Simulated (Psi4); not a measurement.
# C2H3BrO (acetyl bromide) at B3LYP/6-31G(d) (Cartesian functions)

Aim: the energy change on altering one bond length of C2H3BrO (acetyl bromide) at B3LYP/6-31G* (Cartesian functions), from 2 runs. 

Program for the calculation: Psi4 1.11.

## Step 1: Starting point

The species is C2H3BrO (7 atoms), meant as a singlet with charge 0. As SMILES, `CC(=O)Br`. The coordinates come from a PBE0-D4/def2-TZVP relaxation.

Bond lengths: C1–C2 1.490 Å, C2–O3 1.176 Å, C2–Br4 1.977 Å, C1–H5 1.089 Å, C1–H6 1.091 Å, C1–H7 1.091 Å. Angles: C1–C2–O3 128.3°, C1–C2–Br4 111.6°, O3–C2–Br4 120.1°, C2–C1–H5 109.4°, C2–C1–H6 109.3°, C2–C1–H7 109.3°, H5–C1–H6 110.7°, H5–C1–H7 110.7°, H6–C1–H7 107.4°.

## Step 2: A single-point energy at B3LYP/6-31G(d) (Cartesian functions)

The input, job.dat:

```
memory 1600 MB

molecule {
  0 1
  C      0.317220     0.588950     0.223620
  C     -0.346220    -0.731400     0.032370
  O     -0.609500    -1.539260     0.844740
  Br    -0.791980    -1.052340    -1.866800
  H      0.547050     0.728270     1.279450
  H     -0.343270     1.379670    -0.135480
  H      1.226720     0.626100    -0.377900
  symmetry c1
}

set basis 6-31G*
set puream false
set e_convergence 1e-09
set d_convergence 1e-08
set scf_type pk
set dft_radial_points 99
set dft_spherical_points 590

E, wfn = energy("b3lyp", return_wfn=True)
oeprop(wfn, "MULLIKEN_CHARGES", "QUADRUPOLE", "DIPOLE", title="B3LYP")
```

Run with:

```console
$ psi4 -n 1 job.dat job.out
```

job.out:

```text
[...]
  Running in c1 symmetry.
[...]
  Nuclear repulsion =  229.004579558639108
[...]
  Multiplicity = 1
[...]
  Nalpha       = 29
  Nbeta        = 29
[...]
    Number of basis functions: 86
[...]
   @RKS iter   1: -2726.64047425110630   -1.41758e+00   2.02607e-02 ADIIS/DIIS
[...]
   @RKS iter  12: -2727.13099092747007    2.72848e-12   4.77421e-09 DIIS
[...]
  @RKS Final Energy: -2727.13099092747007
   => Energetics <=
    Nuclear Repulsion Energy =            229.0045795586391080
    One-Electron Energy =               -4244.9471409280631633
    Two-Electron Energy =                1378.8133837105838211
    DFT Exchange-Correlation Energy =     -90.0018132686300874
    Empirical Dispersion Energy =           0.0000000000000000
    VV10 Nonlocal Energy =                  0.0000000000000000
    Total Energy =                      -2727.1309909274700658
[...]
 Multipole Moments:
 ------------------------------------------------------------------------------------
     Multipole            Electronic (a.u.)      Nuclear  (a.u.)        Total (a.u.)
 ------------------------------------------------------------------------------------
 L = 1.  Multiply by 2.5417464519 to convert [e a0] to [Debye]
 Dipole X            :         -4.2354070            4.7384286            0.5030216
 Dipole Y            :         -5.5472690            6.5184046            0.9711355
 Dipole Z            :        -10.2350204           10.4741065            0.2390861
 Magnitude           :                                                    1.1195075
 L = 2.  Multiply by 1.3450342976 to convert [e a0^2] to [Debye ang]
 Quadrupole XX       :        -66.1294912           40.5146853          -25.6148059
 Quadrupole XY       :        -51.5323419           52.2037561            0.6714142
[...]
  Mulliken Charges: (a.u.)
   Center  Symbol    Alpha    Beta     Spin     Total
       1     C     3.25592  3.25592  0.00000 -0.51183
       2     C     2.82000  2.82000  0.00000  0.36001
       3     O     4.16339  4.16339  0.00000 -0.32678
       4    BR    17.56599 17.56599  0.00000 -0.13199
       5     H     0.40260  0.40260  0.00000  0.19479
       6     H     0.39605  0.39605  0.00000  0.20791
       7     H     0.39605  0.39605  0.00000  0.20790
   Total alpha = 29.00000, Total beta = 29.00000, Total charge =  0.00000
    Psi4 run time: 0:00:10.42
```

Wall time 12 s (1 thread of Intel Xeon Platinum 8488C (Sapphire Rapids), shared host); peak memory 1.1 GiB.

## Step 3: The distorted shape: energy and gradient at B3LYP/6-31G(d) (Cartesian functions)

The input, job.json:

```json
{
  "schema_name": "qcschema_input",
  "schema_version": 1,
  "molecule": {
    "schema_name": "qcschema_molecule",
    "schema_version": 2,
    "symbols": ["C", "C", "O", "Br", "H", "H", "H"],
    "geometry": [0.97391004, 0.66467148, 0.62616453, -0.27980986, -1.83042841, 0.26475441, -0.77733695, -3.35706256, 1.79991122, -1.12217417, -2.43691711, -3.32415675, 1.4082258, 0.92794812, 2.62139407, -0.64868629, 2.60719844, -0.2560201, 2.69261595, 0.73487481, -0.51054353],
    "molecular_charge": 0,
    "molecular_multiplicity": 1,
    "fix_symmetry": "c1",
    "fix_com": true,
    "fix_orientation": true
  },
  "driver": "gradient",
  "model": {
    "method": "b3lyp",
    "basis": "6-31G*"
  },
  "keywords": {
    "reference": "rks",
    "puream": false,
    "e_convergence": 1e-09,
    "d_convergence": 1e-08,
    "scf_type": "pk",
    "dft_radial_points": 99,
    "dft_spherical_points": 590
  }
}
```

Run with:

```console
$ psi4 --qcschema job.json -n 1 --memory 1600MB
```

stdout:

```text
[...]
  Running in c1 symmetry.
[...]
  Nuclear repulsion =  227.764215995254318
[...]
  Multiplicity = 1
[...]
  Nalpha       = 29
  Nbeta        = 29
[...]
    Number of basis functions: 86
[...]
   @RKS iter   1: -2726.59651066069728   -1.48316e+00   2.02423e-02 DIIS/ADIIS
[...]
   @RKS iter  12: -2727.09410764193808   -4.54747e-12   8.93101e-09 DIIS
[...]
    Orbital Energies [Eh]
    ---------------------
    Doubly Occupied:
       1A   -482.857588     2A    -62.516636     3A    -56.337243
       4A    -56.334382     5A    -56.333955     6A    -19.197179
       7A    -10.345246     8A    -10.252253     9A     -8.704068
      10A     -6.532983    11A     -6.522706    12A     -6.521349
      13A     -2.626858    14A     -2.624156    15A     -2.623121
      16A     -2.614969    17A     -2.614938    18A     -1.110473
      19A     -0.808706    20A     -0.752450    21A     -0.559431
      22A     -0.494094    23A     -0.481475    24A     -0.466635
      25A     -0.419378    26A     -0.382562    27A     -0.301716
      28A     -0.298240    29A     -0.286464
[...]
  @RKS Final Energy: -2727.09410764193808
   => Energetics <=
    Nuclear Repulsion Energy =            227.7642159952543182
    One-Electron Energy =               -4242.5151788741331984
    Two-Electron Energy =                1377.5852221748702959
    DFT Exchange-Correlation Energy =     -89.9283669379295674
    Empirical Dispersion Energy =           0.0000000000000000
    VV10 Nonlocal Energy =                  0.0000000000000000
    Total Energy =                      -2727.0941076419380806
[...]
 Multipole Moments:
 ------------------------------------------------------------------------------------
     Multipole            Electronic (a.u.)      Nuclear  (a.u.)        Total (a.u.)
 ------------------------------------------------------------------------------------
 L = 1.  Multiply by 2.5417464519 to convert [e a0] to [Debye]
 Dipole X            :         38.3981315          -37.8780350            0.5200965
 Dipole Y            :        115.8245019         -114.8731195            0.9513824
 Dipole Z            :         94.9938185          -94.7458524            0.2479661
 Magnitude           :                                                    1.1122571
[...]
  -Total Gradient:
     Atom            X                  Y                   Z
    ------   -----------------  -----------------  -----------------
       1        0.043836793982    -0.058106400050     0.024234742963
       2        0.000138262729    -0.015242801804     0.010963157557
       3        0.004240550075     0.015229615712    -0.017982048115
       4        0.002368787225     0.003216505289     0.011307383845
       5        0.002597858039    -0.004340972233    -0.001000786359
       6       -0.054707830516     0.064603483453    -0.030221045429
       7        0.001520790141    -0.005364805548     0.002699327923
[...]
```

The result, in JSON:

```text
{
 "driver": "gradient",
 "model": {
  "method": "b3lyp",
  "basis": "6-31G*"
 },
 "success": true,
 "return_result": [0.043836793982204185, -0.05810640004998344, 0.024234742963104697, 0.00013826272927967842, -0.015242801804418171, 0.010963157557234482, 0.004240550075065852, 0.015229615712143263, -0.01798204811492432, 0.0023687872247103517, 0.003216505289473922, 0.011307383845316113, 0.00259785803875362, -0.004340972233329347, -0.001000786359150685, -0.05470783051636553, 0.06460348345339412, -0.030221045429459723, 0.0015207901413834546, -0.005364805548377024, 0.002699327923390185],
 "properties": {
  "calcinfo_nbasis": 86,
  "calcinfo_nmo": 86,
  "calcinfo_nalpha": 29,
  "calcinfo_nbeta": 29,
  "calcinfo_natom": 7,
  "nuclear_repulsion_energy": 227.76421599525432,
  "return_energy": -2727.094107641938,
  "return_gradient": [0.043836793982204185, -0.05810640004998344, 0.024234742963104697, 0.00013826272927967842, -0.015242801804418171, 0.010963157557234482, 0.004240550075065852, 0.015229615712143263, -0.01798204811492432, 0.0023687872247103517, 0.003216505289473922, 0.011307383845316113, 0.00259785803875362, -0.004340972233329347, -0.001000786359150685, -0.05470783051636553, 0.06460348345339412, -0.030221045429459723, 0.0015207901413834546, -0.005364805548377024, 0.002699327923390185],
  "scf_one_electron_energy": -4242.515178874133,
  "scf_two_electron_energy": 1377.5852221748703,
  "scf_xc_energy": -89.92836693792957,
  "scf_dipole_moment": [0.5200965172304706, 0.9513823604536356, 0.2479660512600219],
  "scf_total_energy": -2727.094107641938,
  "scf_total_gradient": [0.043836793982204185, -0.05810640004998344, 0.024234742963104697, 0.00013826272927967842, -0.015242801804418171, 0.010963157557234482, 0.004240550075065852, 0.015229615712143263, -0.01798204811492432, 0.0023687872247103517, 0.003216505289473922, 0.011307383845316113, 0.00259785803875362, -0.004340972233329347, -0.001000786359150685, -0.05470783051636553, 0.06460348345339412, -0.030221045429459723, 0.0015207901413834546, -0.005364805548377024, 0.002699327923390185],
  "scf_iterations": 12
 }
}
```

It took 17 s on 1 thread of Intel Xeon Platinum 8488C (Sapphire Rapids), shared host; peak memory 1.1 GiB.

## Step 4: What came out

Level: B3LYP/6-31G* (Cartesian functions).

```
                                                         quantity           value
                                        first shape: total energy  -2727.13099 Eh
                                       first shape: dipole moment          2.85 D
                                         first shape: HOMO energy        -7.81 eV
                                         first shape: LUMO energy        -1.13 eV
                                       first shape: HOMO–LUMO gap         6.68 eV
                                    distorted shape: total energy  -2727.09411 Eh
                                   distorted shape: dipole moment          2.83 D
                                     distorted shape: HOMO energy        -7.80 eV
                                     distorted shape: LUMO energy        -1.47 eV
                                   distorted shape: HOMO–LUMO gap         6.32 eV
                        distorted shape: largest force on an atom      4.622 eV/Å
energy change with the C1–H6 bond stretched from 1.091 to 1.418 Å        1.004 eV
```

With the C1–H6 bond stretched from 1.091 to 1.418 Å the energy rises by 1.00 eV (23 kcal/mol). The first shape isn't relaxed at this level, so the change isn't measured from a minimum.
